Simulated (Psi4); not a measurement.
**BHOF2 (difluorohydroxyborane) at BHLYP/def2-SVPD**

Aim: the vertical ionisation energy of BHOF2 (difluorohydroxyborane) at BHLYP/def2-SVPD, from 2 runs. 

The results are computed with Psi4 1.11.

1 further run of the same task is left out (it didn't finish).

## 1. The system as given

BHOF2: 5 atoms, total charge 0, spin state singlet. As SMILES, `OB(F)F`. The coordinates come from a PBE0-D4/def2-TZVP relaxation.

Bond lengths: O1–B2 1.345 Å, B2–F3 1.317 Å, B2–F4 1.327 Å, O1–H5 0.960 Å. Angles: O1–B2–F3 119.5°, O1–B2–F4 122.2°, F3–B2–F4 118.3°, B2–O1–H5 113.5°.

## 2. Energy and forces at BHLYP/def2-SVPD

The input, input.json:

```json
{
 "schema_name": "qcschema_input",
 "schema_version": 1,
 "molecule": {
  "schema_name": "qcschema_molecule",
  "schema_version": 2,
  "symbols": ["O", "B", "F", "F", "H"],
  "geometry": [0.07300012, 1.89114342, 0.32939816, 0.19985743, -0.64715561, 0.25928932, 1.38144649, -1.86493292, 2.08002155, -0.83059132, -1.9878596, -1.59366273, -0.82371272, 2.60880471, -1.0750274],
  "molecular_charge": 0,
  "molecular_multiplicity": 1,
  "fix_symmetry": "c1",
  "fix_com": true,
  "fix_orientation": true
 },
 "driver": "gradient",
 "model": {
  "method": "bhhlyp",
  "basis": "def2-SVPD"
 },
 "keywords": {
  "reference": "rks",
  "puream": true,
  "e_convergence": 1e-09,
  "d_convergence": 1e-08,
  "scf_type": "pk",
  "dft_radial_points": 99,
  "dft_spherical_points": 590,
  "scf_properties": ["QUADRUPOLE", "WIBERG_LOWDIN_INDICES", "DIPOLE"]
 }
}
```

Command:

```sh
$ psi4 --qcschema input.json -n 1 --memory 2200MB
```

stdout:

```text
[...]
  Running in c1 symmetry.
[...]
  Nuclear repulsion =  112.725598750141998
[...]
  Multiplicity = 1
[...]
  Nalpha       = 16
  Nbeta        = 16
[...]
    Number of basis functions: 97
[...]
   @RKS iter   1:  -300.05374785692675   -5.35469e-01   7.03173e-03 DIIS/ADIIS
[...]
   @RKS iter  10:  -300.21358959294457   -4.63842e-11   9.07321e-09 DIIS
[...]
    Orbital Energies [Eh]
    ---------------------
    Doubly Occupied:
       1A    -25.341860     2A    -25.335439     3A    -19.739934
       4A     -7.238409     5A     -1.394553     6A     -1.363610
       7A     -1.192578     8A     -0.706818     9A     -0.676372
      10A     -0.644187    11A     -0.604901    12A     -0.568638
      13A     -0.544764    14A     -0.532554    15A     -0.491477
      16A     -0.465014
[...]
  @RKS Final Energy:  -300.21358959294457
   => Energetics <=
    Nuclear Repulsion Energy =            112.7255987501419980
    One-Electron Energy =                -639.5408639198094534
    Two-Electron Energy =                 244.1902007259105289
    DFT Exchange-Correlation Energy =     -17.5885251491876495
    Empirical Dispersion Energy =           0.0000000000000000
    VV10 Nonlocal Energy =                  0.0000000000000000
    Total Energy =                       -300.2135895929445724
[...]
 Multipole Moments:
 ------------------------------------------------------------------------------------
     Multipole            Electronic (a.u.)      Nuclear  (a.u.)        Total (a.u.)
 ------------------------------------------------------------------------------------
 L = 1.  Multiply by 2.5417464519 to convert [e a0] to [Debye]
 Dipole X            :         -6.0623925            5.7172719           -0.3451206
 Dipole Y            :         20.6910080          -20.1729587            0.5180493
 Dipole Z            :         -7.7476637            7.2338339           -0.5138298
 Magnitude           :                                                    0.8071582
 L = 2.  Multiply by 1.3450342976 to convert [e a0^2] to [Debye ang]
 Quadrupole XX       :        -39.5259070           24.3053369          -15.2205701
 Quadrupole XY       :          9.1319353          -10.0180253           -0.8860900
[...]
  -Total Gradient:
     Atom            X                  Y                   Z
    ------   -----------------  -----------------  -----------------
       1        0.004441650493     0.009233798432     0.008364331509
       2       -0.000948373682    -0.005394215360    -0.002160485974
       3        0.002723060020    -0.001850440392     0.004301003458
       4       -0.002395816055    -0.003274706532    -0.004327126690
       5       -0.003816033790     0.001270471205    -0.006171969668
[...]
```

The result, in JSON:

```text
{
 "driver": "gradient",
 "model": {
  "method": "bhhlyp",
  "basis": "def2-SVPD"
 },
 "success": true,
 "return_result": [0.004441650493473143, 0.009233798432223217, 0.008364331509395612, -0.0009483736824517953, -0.005394215359757669, -0.0021604859735144, 0.002723060020357465, -0.001850440392182573, 0.004301003458392821, -0.002395816054865288, -0.003274706532081756, -0.004327126690314986, -0.003816033790166637, 0.0012704712047101746, -0.0061719696678964875],
 "properties": {
  "calcinfo_nbasis": 97,
  "calcinfo_nmo": 97,
  "calcinfo_nalpha": 16,
  "calcinfo_nbeta": 16,
  "calcinfo_natom": 5,
  "nuclear_repulsion_energy": 112.725598750142,
  "return_energy": -300.2135895929446,
  "return_gradient": [0.004441650493473143, 0.009233798432223217, 0.008364331509395612, -0.0009483736824517953, -0.005394215359757669, -0.0021604859735144, 0.002723060020357465, -0.001850440392182573, 0.004301003458392821, -0.002395816054865288, -0.003274706532081756, -0.004327126690314986, -0.003816033790166637, 0.0012704712047101746, -0.0061719696678964875],
  "scf_one_electron_energy": -639.5408639198095,
  "scf_two_electron_energy": 244.19020072591053,
  "scf_xc_energy": -17.58852514918765,
  "scf_dipole_moment": [-0.34512062312695857, 0.5180493367376684, -0.513829792174211],
  "scf_total_energy": -300.2135895929446,
  "scf_total_gradient": [0.004441650493473143, 0.009233798432223217, 0.008364331509395612, -0.0009483736824517953, -0.005394215359757669, -0.0021604859735144, 0.002723060020357465, -0.001850440392182573, 0.004301003458392821, -0.002395816054865288, -0.003274706532081756, -0.004327126690314986, -0.003816033790166637, 0.0012704712047101746, -0.0061719696678964875],
  "scf_iterations": 10
 }
}
```

Wall time 21 s (1 thread of Intel Xeon Platinum 8259CL at 2.50GHz (Skylake/Cascade Lake), shared host); peak memory 1.1 GiB.

## 3. The doublet cation, same level

The input, job.dat:

```
memory 2.2 GB

molecule molecule1 {
  1 2
  O      0.07300012     1.89114342     0.32939816
  B      0.19985743    -0.64715561     0.25928932
  F      1.38144649    -1.86493292     2.08002155
  F     -0.83059132    -1.98785960    -1.59366273
  H     -0.82371272     2.60880471    -1.07502740
  units au
  symmetry c1
}

set {
  basis                def2-SVPD
  reference            uks
  puream               true
  e_convergence        1e-09
  d_convergence        1e-08
  scf_type             pk
  dft_radial_points    99
  dft_spherical_points 590
  maxiter              100
}

energy_value, wavefunction = gradient('bhhlyp', return_wfn=True)
oeprop(wavefunction, 'MAYER_INDICES', 'DIPOLE', 'LOWDIN_CHARGES', title='BHHLYP')
```

Command:

```sh
$ psi4 -n 1 job.dat job.out
```

job.out:

```text
[...]
  Running in c1 symmetry.
[...]
  Nuclear repulsion =  112.725598750141998
[...]
  Multiplicity = 2
[...]
  Nalpha       = 16
  Nbeta        = 15
[...]
    Number of basis functions: 97
[...]
   @UKS iter   1:  -299.62538022215506   -1.07102e-01   4.52440e-03 ADIIS/DIIS
[...]
   @UKS iter  15:  -299.70211173684493   -5.11591e-12   7.84674e-09 DIIS
[...]
   @S^2 Observed:                7.556780404E-01
[...]
    Orbital Energies [Eh]
    ---------------------
    Alpha Occupied:
       1A    -25.610009     2A    -25.604434     3A    -20.236878
       4A     -7.555827     5A     -1.683691     6A     -1.640814
       7A     -1.626015     8A     -1.116889     9A     -1.002445
      10A     -0.979602    11A     -0.933536    12A     -0.883318
      13A     -0.847655    14A     -0.822331    15A     -0.801792
      16A     -0.783780
    Alpha Virtual:
      17A     -0.227596    18A     -0.208718    19A     -0.146613
      20A     -0.095134    21A     -0.091519    22A     -0.056633
      23A     -0.041776    24A     -0.027483    25A     -0.019598
[...]
  @UKS Final Energy:  -299.70211173684493
   => Energetics <=
    Nuclear Repulsion Energy =            112.7255987501419980
    One-Electron Energy =                -629.3183544106296949
    Two-Electron Energy =                 234.2684339450338484
    DFT Exchange-Correlation Energy =     -17.3777900213911138
    Empirical Dispersion Energy =           0.0000000000000000
    VV10 Nonlocal Energy =                  0.0000000000000000
    Total Energy =                       -299.7021117368449268
[...]
  -Total Gradient:
     Atom            X                  Y                   Z
    ------   -----------------  -----------------  -----------------
       1       -0.005654036938    -0.074683700229    -0.017588338851
       2       -0.014883061785     0.174785370514    -0.005342660303
       3        0.017242652912    -0.036346512785     0.024518678141
       4       -0.012340362102    -0.041584741043    -0.025006554050
       5        0.015639285791    -0.022186270300     0.023424528478
[...]
 Multipole Moments:
 ------------------------------------------------------------------------------------
     Multipole            Electronic (a.u.)      Nuclear  (a.u.)        Total (a.u.)
 ------------------------------------------------------------------------------------
 L = 1.  Multiply by 2.5417464519 to convert [e a0] to [Debye]
 Dipole X            :          0.0850522           -0.5864318           -0.5013796
 Dipole Y            :         -0.6306916            2.8269837            2.1962921
 Dipole Z            :          0.0711862           -0.6583888           -0.5872026
 Magnitude           :                                                    2.3280652
[...]
```

Wall time 37 s (1 thread of Intel Xeon Platinum 8259CL at 2.50GHz (Skylake/Cascade Lake), shared host); peak memory 1.1 GiB.

## 4. Results

At BHLYP/def2-SVPD:

```
                                          quantity          value
                       singlet BHOF2: total energy  -300.21359 Eh
                      singlet BHOF2: dipole moment         2.05 D
                        singlet BHOF2: HOMO energy      -12.65 eV
                        singlet BHOF2: LUMO energy        0.24 eV
                      singlet BHOF2: HOMO–LUMO gap       12.89 eV
           singlet BHOF2: largest force on an atom     0.680 eV/Å
                      doublet cation: total energy  -299.70211 Eh
doublet cation: HOMO energy (highest over α and β)      -21.19 eV
 doublet cation: LUMO energy (lowest over α and β)      -15.35 eV
                              doublet cation: ⟨S²⟩          0.756
          doublet cation: largest force on an atom     9.025 eV/Å
vertical ionisation energy (to the doublet cation)      13.918 eV
```

**Reading.** Removing an electron at fixed nuclei costs 13.92 eV (321 kcal/mol). The largest force (singlet BHOF2) is 0.68 eV/Å: the shape isn't a stationary point for this species at this level. The negative HOMO energy of the first species, 12.65 eV, lies 1.26 eV below that difference.
